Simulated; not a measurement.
**Ac2Te (antiCdI2): response to moved atoms and strain**

How does Ac2Te (antiCdI2) push back when it is distorted? Each run changes the relaxed cell in one way. This structure was made by substitution into a known type, so it needn't be the compound's stable form.

Method: DFT PBEsol, scalar-relativistic, plane waves, PAW.

2 further runs of the same task are left out: 2 set aside as unsound or not needed.

## 1. Starting point

The structure is trigonal, space group P-3m1 (No. 164). The conventional cell has a = 4.287 Å, b = 4.287 Å, c = 7.698 Å, α = 90.00°, β = 90.00°, γ = 120.00°. Ac (site symmetry 3m) has 3 Te at 3.32 Å as nearest neighbours. Te (site symmetry -3m) is surrounded by 6 Ac at 3.32 Å.

As a file:

```
CELL_PARAMETERS angstrom
4.28670 0.00000 0.00000
-2.14335 3.71239 0.00000
0.00000 0.00000 7.69751
ATOMIC_POSITIONS crystal
Ac 0.33333 0.66667 0.28724
Ac 0.66667 0.33333 0.71276
Te 0.00000 0.00000 0.00000
```

This cell comes from an earlier session at PBEsol: 40.832 Å³/atom at 0.02 GPa, on a 8×8×4 mesh.

The changes: atom 3 (Te) moved 0.12 Å along z; strain e5 = +0.01, atoms carried along.

## 2. Atom 3 (Te) moved 0.12 Å along z

File input.yaml:

```yaml
crystal:
  lattice:
    - [4.2866985437, 0.0, 0.0]
    - [-2.1433492719, 3.7123898372, 0.0]
    - [0.0, 0.0, 7.69750632]
  atoms:
    - { symbol: Ac, position: [0.3333333333, 0.6666666667, 0.287242779] }
    - { symbol: Ac, position: [0.6666666667, 0.3333333333, 0.712757221] }
    - { symbol: Te, position: [0.0, 0.0, 0.0155894643] }
basis:
  ecutwfc: 600
  ecutrho_ratio: 5
kpoints:
  mp_grid: { grid: [8, 8, 4] }
hamiltonian:
  xc: pbesol
scf:
  occupations: { method: gaussian, width: 0.05 }
output:
  forces: true
  stress: true
  eigenvalues: true
  write_density: true
  write_potential: true
  elf: true
  volumetric_format: npy
```

The run is started by

```console
dft run input.yaml --threads 4 --pin off --max-ram 4096MiB --backend cpu --events-out ev --progress --plain --runs-dir out
```

Log:

```text
Warning: RAYON_NUM_THREADS=4 ignored (pool sized by the plan → 4); use --threads N
Engine: dft, aarch64-unknown-linux-gnu
Pseudopotentials: kind: paw
Pseudopotential: Ac, paw, valence charge 21, recommended cutoff 590 eV (normal), Ac.paw
Pseudopotential: Te, paw, valence charge 16, recommended cutoff 420 eV (normal), Te.paw
Functional definition: PBEsol
  exchange = pbesol_x
  correlation = pbesol_c
Crystal: 3 atoms, lattice volume = 122.497 Å³
Basis set: ecut = 600 eV, 4141 PW (Γ), exchange–correlation on 80×80×144 points (8 copies of the dense FFT grid, shifted against one another)
Bands: 35, of which v1, the nominal top of the filled ones, is band 29 counted from 1 (28 counted from 0)
Symmetry: 6 space group operations
Space group: P3m1 (ITA 156), of the structure as read, at distance tolerance 5.0e-5 Å
k-points: 35 of 256 (time reversal used)
Non-local potential: Ac, projectors of the file, l = 0: 3, l = 1: 3, l = 2: 3, l = 3: 3
Non-local potential: Te, projectors of the file, l = 0: 2, l = 1: 2, l = 2: 2, l = 3: 2
PAW form: soft (Blöchl's): semilocal exchange-correlation on the pseudo side does not see the compensation charge
PAW frozen core: Ac, regenerated for the run's functional, and the local potential with it (the file was generated under x = pbe(κ = 0.804, μ = 0.2195149727645171), c = pbe(β = 0.06672455060314922))
PAW frozen core: Te, regenerated for the run's functional, and the local potential with it (the file was generated under x = pbe(κ = 0.804, μ = 0.2195149727645171), c = pbe(β = 0.06672455060314922))
PAW one-centre angular grid: Ac, 590 points (default); XC on 64 Gauss nodes
PAW one-centre angular grid: Te, 590 points (default); XC on 64 Gauss nodes
Initial density: superposition of atomic densities (chi_scale 0.1, normalization cell, long waves kept (reshape's long-wave potential 0.14 eV rms))
Initial wavefunctions: pseudopotential atomic-orbital guess
Functional: x = pbesol(κ = 0.804, μ = 0.12345679012345678), c = pbesol(β = 0.046)
SCF iter   1: F=—  HF=-38625.445705 eV  |F-HF|=—  |Δ(HF+E_count)|=         —  Δρ=6.04e-2  dr2=3.45e1  ethr=3.10e-3  ⟨swp⟩=15.6  Hψ=7658  notcnv=0
preconditioner: auto → Kerker (q_TF=auto, 2.409 Å⁻¹)  [metal: Δε(μ)=0.016 eV  Ē_g=10.878 eV  σ=0.050 eV  W_gap=0.18  n_scr=34 (ndim 8)  ℏωp=16.4 eV  f_vac=0.000  D(μ)=6.51/eV (n_scr^D=66)]
SCF iter   2: F=—  HF=-38622.099095 eV  |F-HF|=—  |Δ(HF+E_count)|=    3.35e0  Δρ=2.65e-2  dr2=6.95e0  ethr=3.10e-3  ⟨swp⟩=4.8  Hψ=2641  notcnv=0  defer=41
SCF iter   3: F=—  HF=-38621.044749 eV  |F-HF|=—  |Δ(HF+E_count)|=    1.05e0  Δρ=1.12e-2  dr2=1.60e0  ethr=3.10e-3  ⟨swp⟩=4.2  Hψ=2021  notcnv=0  defer=45
SCF iter   4: F=—  HF=-38620.755590 eV  |F-HF|=—  |Δ(HF+E_count)|=   2.89e-1  Δρ=4.86e-3  dr2=2.17e-1  ethr=2.77e-3  ⟨swp⟩=3.8  Hψ=1802  notcnv=0  defer=48
SCF iter   5: F=—  HF=-38620.711853 eV  |F-HF|=—  |Δ(HF+E_count)|=   4.37e-2  Δρ=1.81e-3  dr2=1.59e-2  ethr=3.74e-4  ⟨swp⟩=4.6  Hψ=1963  notcnv=0  defer=48
SCF iter   6: F=—  HF=-38620.708601 eV  |F-HF|=—  |Δ(HF+E_count)|=   3.25e-3  Δρ=4.52e-4  dr2=5.82e-4  ethr=2.74e-5  ⟨swp⟩=2.5  Hψ=1601  notcnv=0  defer=46
SCF iter   7: F=—  HF=-38620.708515 eV  |F-HF|=—  |Δ(HF+E_count)|=   8.55e-5  Δρ=1.48e-4  dr2=9.26e-5  ethr=1.00e-6  ⟨swp⟩=2.2  Hψ=1587  notcnv=0  defer=46
SCF iter   8: F=—  HF=-38620.708505 eV  |F-HF|=—  |Δ(HF+E_count)|=   9.60e-6  Δρ=4.35e-5  dr2=4.51e-6  ethr=1.60e-7  ⟨swp⟩=2.3  Hψ=1824  notcnv=0  defer=46
SCF iter   9: F=—  HF=-38620.708504 eV  |F-HF|=—  |Δ(HF+E_count)|=   9.74e-7  Δρ=1.31e-5  dr2=4.55e-7  ethr=7.77e-9  ⟨swp⟩=2.1  Hψ=1854  notcnv=0  defer=46
SCF iter  10: F=-38620.708504 eV  HF=-38620.708504 eV  |F-HF|=1.26e-8  |Δ(HF+E_count)|=   8.96e-8  Δρ=3.75e-6  dr2=2.71e-8  ethr=1.72e-10  ⟨swp⟩=25.3  Hψ=12749  notcnv=0
SCF 1 converged in 10 iterations: F = -38620.708504 eV  dr2 = 2.71e-8
SCF converged after 10 iterations
Free energy (F): -38620.708504 eV
Harris-Foulkes:  -38620.708504 eV  (|F-HF|=1.26e-8)
Internal energy: -38620.705833 eV  (E = F + TS)
E sigma→0 (E₀):  -38620.707169 eV
Entropy (-TS):   -0.002671 eV (-0.890 meV/atom)
Fermi energy:    11.809392 eV
--- Per-component energies (eV) ---
  E_band       = -1556.317639
  E_kinetic    = 973.204846
  E_local      = -8259.350266  (includes V_loc(G=0)·N_el)
  E_nonlocal   = 960.229798
  E_hartree    = 3288.163662
  E_xc         = -1350.079939
  E_vxc        = -550.738628  (∫ρ·V_xc dr)
  E_paw        = -27543.434366  (= ΣΔE_a)
  E_vpaw       = -1255.987016  (= ΣTr[D̂ρ^β])
  E_aug_tail   = 0.001321  (compensation charges beyond the density's cutoff)
  E_ewald      = -6690.291322
  E_core_change = 0.850433  (= ΣΔE_core)
  E_smearing   = -0.002671  (= −TS)
  E_closure    = -0.000000  (closes the sum)
  Σ components = -38620.708504   (vs F -38620.708504, Δ=0.00e0)
--- Forces (eV/Å), atoms counted from 1 ---
  atom   1  Ac    -0.00000000     0.00000000     0.46213747
  atom   2  Ac     0.00000000    -0.00000000     0.36964299
  atom   3  Te     0.00000000     0.00000000    -0.83183204
  max |Σ_I F_I| component: 5.16e-5 eV/Å
--- Stress (GPa, compression-positive) ---
        0.251786      -0.000000      -0.000000
        0.000000       0.251786       0.000000
       -0.000000       0.000000       0.169039
  P = ⅓ Tr σ = 0.2242 GPa (2.242 kbar)
--- Band table (eV; the first three rows and the last of 35) ---
  k-point 0: bands = ["-63.1515", "-63.1515", "-63.1492", "-63.1492", "-63.1454", "-62.9506", "-62.9506", "-62.9452", "-62.9452", "-62.9430", "-25.2167", "-25.2167", "-25.2067", "-25.1896", "-25.1896", "-23.9691", "-23.8075", "-4.1992", "-3.4383", "-3.3896", "-3.3896", "-3.2627", "-3.2627", "0.3009", "7.5061", "9.4330", "9.5951", "9.5951", "11.8677", "12.3604", "13.0301", "13.0301", "13.5517", "13.5517", "13.9157"]
  k-point 1: bands = ["-63.1515", "-63.1515", "-63.1492", "-63.1492", "-63.1454", "-62.9506", "-62.9506", "-62.9452", "-62.9452", "-62.9430", "-25.2167", "-25.2167", "-25.2067", "-25.1896", "-25.1896", "-23.9689", "-23.8078", "-4.1067", "-3.5690", "-3.3903", "-3.3903", "-3.2619", "-3.2619", "0.3766", "7.2223", "9.5672", "9.5672", "9.8659", "11.5583", "12.9070", "12.9580", "12.9580", "13.7071", "13.7071", "14.2193"]
  k-point 2: bands = ["-63.1515", "-63.1515", "-63.1492", "-63.1492", "-63.1454", "-62.9506", "-62.9506", "-62.9452", "-62.9452", "-62.9430", "-25.2167", "-25.2167", "-25.2067", "-25.1896", "-25.1896", "-23.9687", "-23.8080", "-3.9048", "-3.8076", "-3.3910", "-3.3910", "-3.2611", "-3.2611", "0.4519", "6.9963", "9.5404", "9.5404", "10.3041", "11.3430", "12.8719", "12.8719", "13.5732", "13.7128", "14.2525", "14.2525"]
  k-point 34: bands = ["-63.1515", "-63.1515", "-63.1492", "-63.1492", "-63.1454", "-62.9506", "-62.9506", "-62.9452", "-62.9452", "-62.9429", "-25.2199", "-25.2178", "-25.2056", "-25.1891", "-25.1885", "-23.9396", "-23.7780", "-3.9405", "-3.9074", "-3.7623", "-3.7208", "-3.4787", "-3.4502", "0.6789", "7.6698", "8.1695", "8.3971", "11.4968", "11.7833", "12.1321", "13.1437", "13.8560", "14.0278", "14.5925", "14.8891"]
```

Run time: 9.5 s. Hardware: 4 threads of Arm Neoverse V1, shared host; peak memory 0.75 GiB.

Result: volume 40.832 Å³/atom, pressure 0.22 GPa, no gap.

Forces on the atoms, as numbers:

```csv
atom,x (eV/Å),y (eV/Å),z (eV/Å)
Ac1,0.000,0.000,0.462
Ac2,0.000,0.000,0.370
Te3,0.000,0.000,-0.832
```

Density in a lattice plane of the grid's cell (edges 4.29 and 7.70 Å, at 0.000 of the third edge), which holds Te.

Ten even steps from '0' (0.03 e/Å³) to '9' (16.62 e/Å³):
```
32000000000002
00000000000000
00000000000000
00000000000000
00000000000000
00000000000000
00000000000000
00000000000000
00000000000000
00000000000000
00000000000000
00000000000000
00000000000000
00000000000000
00000000000000
00000000000000
00000000000000
11000000000001
85100000000015
96200000000026
```
Columns run along the first of these edges and rows up along the second, over one cell in 14 and 20 even steps from the bottom left corner. Atoms in the plane (fractional): Te at (0.00, 0.02).

ELF in the same plane.

Ten even steps from ' ' (0.01) to '@' (0.75):
```
..::++##%%**::..::**%%##++::
****##%%##--..  ..--##%%##**
%%%%%%**--..........--**%%%%
****==::....::--::....::==**
----::....--++**++--....::--
--::....::==******==::....::
====::::::--==++==--::::::==
##**++--::..::::::..::--++**
@@%%##++--::......::--++##%%
@@@@%%**==::::..::::==**%%@@
@@%%##++--::......::--++##%%
****==::::..::::::..::::==**
==--::....--==++==--....::--
--::....::==**##**==::....::
====--....--++**++--....--==
%%##**==::..::--::..::==**##
####%%%%++::......::++%%%%##
--==**%%%%++..  ..++%%%%**==
    ==##%%##--..--##%%##==  
..  --**%%##--..--##%%**--  
```
Columns run along the first of these edges and rows up along the second, over one cell in 14 and 20 even steps from the bottom left corner. Atoms in the plane (fractional): Te at (0.00, 0.02).

Both are smooth fields of the valence electrons: close to the nuclei they are not physical.

Outside the cores ELF peaks at 0.75 between the atoms, 2.9 Å from Ac; 0.69 beside Te, off the lines to its neighbours, 1.4 Å from Te.

ELF in the plane through atom 1 (Ac) and two of its nearest Te neighbours, 7.2 Å on a side, that atom in the middle and its first bond to the right.

Ten even steps from ' ' (0.00) to '@' (0.70):
```
@@**::::**@@%%--==%%%%**::  ..--##%%%%----%%@@++  
@@--    ::%%@@====%%%%++      ..**%%%%----%%@@==  
@@##::::**@@%%----%%%%**--  ..==##@@%%--::**@@@@**
%%@@@@@@@@@@++::--##@@%%##****##%%@@**::..::**@@@@
--++**##**==::..::==##%%%%%%@@@@@@**--......::--==
....::::::::::::..::::----======--::..::==++++++==
::::--==++++==::..::==******==::....::**%%@@@@@@@@
..::--++####==::--##@@@@@@@@@@##::..++@@%%##******
++--::--++++--::**@@%%--..==%%@@++::**@@##==..  ::
@@%%==::::--::::##@@**      **@@**--##%%**::      
@@@@##--..::..::**@@%%==::==%%@@++--**@@##==..  ::
%%@@##--..::::..--##@@@@@@@@@@##::::++@@%%##****##
@@@@**::::====--::::==**####++::..::--**%%%%@@@@@@
##++--::--++**++--::..::::::::::::::..::::--======
::....::======--::::::::--++++++--::::--++****++--
::::::::::::::::......::==**##++--::++%%@@@@@@@@%%
**==::::..::==++**++==--::==++==::==%%@@**::::##@@
%%**--..::++%%@@@@@@@@**--::--::::==@@%%::    --@@
@@%%==::--%%@@@@%%%%@@%%==..::::..--%%@@**::::**@@
```
Atoms in the plane (Å from the middle): Ac (-2.8, 3.2), Ac (0.0, 0.0), Te (0.4, 3.2), Ac (2.8, -3.2), Te (3.2, 0.0).

## 3. Strain e5 = +0.01, atoms carried along

File input.yaml:

```yaml
crystal:
  lattice:
    - [4.2866985437, 0.0, 0.0214334927]
    - [-2.1433492719, 3.7123898372, -0.0107167464]
    - [0.0384875316, 0.0, 7.69750632]
  atoms:
    - { symbol: Ac, position: [0.3333333333, 0.6666666667, 0.287242779] }
    - { symbol: Ac, position: [0.6666666667, 0.3333333333, 0.712757221] }
    - { symbol: Te, position: [0.0, 0.0, 0.0] }
basis:
  ecutwfc: 600
  ecutrho_ratio: 5
kpoints:
  mp_grid: { grid: [8, 8, 4] }
hamiltonian:
  xc: pbesol
scf:
  occupations: { method: gaussian, width: 0.05 }
output:
  forces: true
  stress: true
  eigenvalues: true
```

The run is started by

```console
dft run input.yaml --threads 4 --pin off --max-ram 4096MiB --backend cpu --events-out ev --progress --plain --runs-dir out
```

Log:

```text
Warning: RAYON_NUM_THREADS=4 ignored (pool sized by the plan → 4); use --threads N
[... 7 set-up lines as earlier in the session ...]
Crystal: 3 atoms, lattice volume = 122.494 Å³
Basis set: ecut = 600 eV, 4131 PW (Γ), exchange–correlation on 80×80×144 points (8 copies of the dense FFT grid, shifted against one another)
Bands: 35, of which v1, the nominal top of the filled ones, is band 29 counted from 1 (28 counted from 0)
Symmetry: 2 space group operations
Space group: P-1 (ITA 2), of the structure as read, at distance tolerance 5.0e-5 Å
k-points: 132 of 256
[... 10 set-up lines as earlier in the session ...]
SCF iter   1: F=—  HF=-38625.511679 eV  |F-HF|=—  |Δ(HF+E_count)|=         —  Δρ=6.08e-2  dr2=3.51e1  ethr=3.10e-3  ⟨swp⟩=16.0  Hψ=29094  notcnv=0
preconditioner: auto → Kerker (q_TF=auto, 2.409 Å⁻¹)  [metal: Δε(μ)=0.010 eV  Ē_g=10.893 eV  σ=0.050 eV  W_gap=0.11  n_scr=34 (ndim 8)  ℏωp=16.4 eV  f_vac=0.000  D(μ)=5.77/eV (n_scr^D=36)]
SCF iter   2: F=—  HF=-38622.132932 eV  |F-HF|=—  |Δ(HF+E_count)|=    3.38e0  Δρ=2.62e-2  dr2=6.81e0  ethr=3.10e-3  ⟨swp⟩=4.7  Hψ=9978  notcnv=0  defer=150
SCF iter   3: F=—  HF=-38621.101942 eV  |F-HF|=—  |Δ(HF+E_count)|=    1.03e0  Δρ=1.13e-2  dr2=1.63e0  ethr=3.10e-3  ⟨swp⟩=4.1  Hψ=7772  notcnv=0  defer=172
SCF iter   4: F=—  HF=-38620.804384 eV  |F-HF|=—  |Δ(HF+E_count)|=   2.98e-1  Δρ=4.84e-3  dr2=2.17e-1  ethr=2.81e-3  ⟨swp⟩=3.8  Hψ=6592  notcnv=0  defer=177
SCF iter   5: F=—  HF=-38620.761021 eV  |F-HF|=—  |Δ(HF+E_count)|=   4.34e-2  Δρ=1.81e-3  dr2=1.66e-2  ethr=3.73e-4  ⟨swp⟩=4.7  Hψ=7759  notcnv=0  defer=176
SCF iter   6: F=—  HF=-38620.757583 eV  |F-HF|=—  |Δ(HF+E_count)|=   3.44e-3  Δρ=4.52e-4  dr2=6.33e-4  ethr=2.87e-5  ⟨swp⟩=2.4  Hψ=5977  notcnv=0  defer=177
SCF iter   7: F=—  HF=-38620.757479 eV  |F-HF|=—  |Δ(HF+E_count)|=   1.04e-4  Δρ=1.43e-4  dr2=9.10e-5  ethr=1.09e-6  ⟨swp⟩=2.2  Hψ=5923  notcnv=0  defer=43
automatic band count: iteration 7 solves 34 bands in place of 35: the levels show a gap, and the empty bands left out lie too high to hold charge; the band table lists the bands solved (type scf.n_extra_bands for more)
SCF iter   8: F=—  HF=-38620.757473 eV  |F-HF|=—  |Δ(HF+E_count)|=   6.02e-6  Δρ=3.78e-5  dr2=3.86e-6  ethr=1.57e-7  ⟨swp⟩=2.2  Hψ=5396  notcnv=0  defer=43
SCF iter   9: F=—  HF=-38620.757472 eV  |F-HF|=—  |Δ(HF+E_count)|=   4.92e-7  Δρ=1.31e-5  dr2=1.10e-6  ethr=6.65e-9  ⟨swp⟩=2.2  Hψ=7007  notcnv=0  defer=43
SCF iter  10: F=-38620.757472 eV  HF=-38620.757472 eV  |F-HF|=6.88e-8  |Δ(HF+E_count)|=   2.49e-7  Δρ=4.83e-6  dr2=9.05e-8  ethr=1.72e-10  ⟨swp⟩=13.2  Hψ=30697  notcnv=0
SCF 1 converged in 10 iterations: F = -38620.757472 eV  dr2 = 9.05e-8
SCF converged after 10 iterations
Free energy (F): -38620.757472 eV
Harris-Foulkes:  -38620.757472 eV  (|F-HF|=6.88e-8)
Internal energy: -38620.754935 eV  (E = F + TS)
E sigma→0 (E₀):  -38620.756204 eV
Entropy (-TS):   -0.002537 eV (-0.846 meV/atom)
Fermi energy:    11.811228 eV
--- Per-component energies (eV) ---
  E_band       = -1556.307065
  E_kinetic    = 973.020463
  E_local      = -8250.549322  (includes V_loc(G=0)·N_el)
  E_nonlocal   = 960.189303
  E_hartree    = 3283.842903
  E_xc         = -1350.021088
  E_vxc        = -550.662395  (∫ρ·V_xc dr)
  E_paw        = -27543.431729  (= ΣΔE_a)
  E_vpaw       = -1255.991084  (= ΣTr[D̂ρ^β])
  E_aug_tail   = 0.001320  (compensation charges beyond the density's cutoff)
  E_ewald      = -6694.657218
  E_core_change = 0.850433  (= ΣΔE_core)
  E_smearing   = -0.002537  (= −TS)
  E_closure    = 0.000000  (closes the sum)
  Σ components = -38620.757472   (vs F -38620.757472, Δ=0.00e0)
--- Forces (eV/Å), atoms counted from 1 ---
  atom   1  Ac    -0.02267829    -0.00066635     0.00353973
  atom   2  Ac     0.02267829     0.00066635    -0.00353973
  atom   3  Te     0.00000000     0.00000000     0.00000000
  max |Σ_I F_I| component: 0.00e0 eV/Å
--- Stress (GPa, compression-positive) ---
        0.028423       0.160567      -0.251415
        0.160567       0.025354      -0.003650
       -0.251415      -0.003650       0.025184
  P = ⅓ Tr σ = 0.0263 GPa (0.263 kbar)
--- Band table (eV; the first three rows and the last of 132) ---
  k-point 0: bands = ["-63.0552", "-63.0552", "-63.0551", "-63.0551", "-63.0517", "-63.0516", "-63.0511", "-63.0510", "-63.0480", "-63.0480", "-25.2107", "-25.2105", "-25.2009", "-25.1844", "-25.1839", "-23.9067", "-23.8735", "-4.1967", "-3.4320", "-3.3653", "-3.3589", "-3.2885", "-3.2882", "0.2964", "7.5168", "9.4378", "9.6159", "9.6328", "11.9097", "12.2919", "13.0161", "13.0274", "13.5378", "13.5609"]
  k-point 1: bands = ["-63.0552", "-63.0552", "-63.0551", "-63.0551", "-63.0517", "-63.0516", "-63.0511", "-63.0510", "-63.0480", "-63.0480", "-25.2107", "-25.2105", "-25.2009", "-25.1844", "-25.1839", "-23.9056", "-23.8746", "-4.1037", "-3.5637", "-3.3672", "-3.3597", "-3.2874", "-3.2866", "0.3730", "7.2283", "9.5860", "9.6052", "9.8817", "11.5558", "12.8767", "12.9551", "12.9558", "13.6969", "13.7040"]
  k-point 2: bands = ["-63.0552", "-63.0552", "-63.0551", "-63.0551", "-63.0517", "-63.0516", "-63.0511", "-63.0510", "-63.0480", "-63.0480", "-25.2107", "-25.2105", "-25.2009", "-25.1844", "-25.1839", "-23.9044", "-23.8757", "-3.8996", "-3.8050", "-3.3689", "-3.3604", "-3.2866", "-3.2847", "0.4491", "6.9993", "9.5573", "9.5787", "10.3385", "11.3178", "12.8693", "12.8714", "13.6049", "13.6480", "14.2531"]
  k-point 131: bands = ["-63.0552", "-63.0552", "-63.0550", "-63.0550", "-63.0516", "-63.0516", "-63.0511", "-63.0510", "-63.0479", "-63.0479", "-25.2143", "-25.2105", "-25.1998", "-25.1840", "-25.1828", "-23.8672", "-23.8602", "-4.0836", "-3.9946", "-3.5693", "-3.5117", "-3.5105", "-3.4141", "0.6013", "7.3588", "8.2633", "9.1996", "10.8590", "11.4835", "11.8616", "12.2766", "13.3556", "14.6541", "15.5443"]
```

Wall time 17 s (4 threads of Arm Neoverse V1, shared host); peak memory 1.1 GiB.

This gives: volume 40.831 Å³/atom, pressure 0.03 GPa, no gap.

Forces on the atoms, as numbers:

```csv
atom,x (eV/Å),y (eV/Å),z (eV/Å)
Ac1,-0.023,-0.001,0.004
Ac2,0.023,0.001,-0.004
```

## 4. The distortions side by side

| change | change of free energy (meV/atom) | largest force (eV/Å) | largest change of stress (GPa) |
| --- | --- | --- | --- |
| atom 3 (Te) moved 0.12 Å along z | 16.64 | 0.832 | 0.23 |
| strain e5 = +0.01, atoms carried along | 0.32 | 0.023 | 0.25 |

Moving atom 3 by 0.12 Å meets a restoring force of 0.832 eV/Å along the move, a force constant of about 6.9 eV/Å². The strain e5 = +0.01 changes that stress component by -0.25 GPa (compression positive), a ratio of 25 GPa; that is a secant over a finite strain with the atoms carried along, not the elastic constant. No change lowers the energy by more than 0.5 meV/atom; other distortions weren't tried. Spin–orbit coupling is left out, though the cell holds Ac; in elements this heavy it can shift levels and gaps by tenths of an eV. No dispersion term is included, so distances between weakly bound layers or units are the least certain numbers.
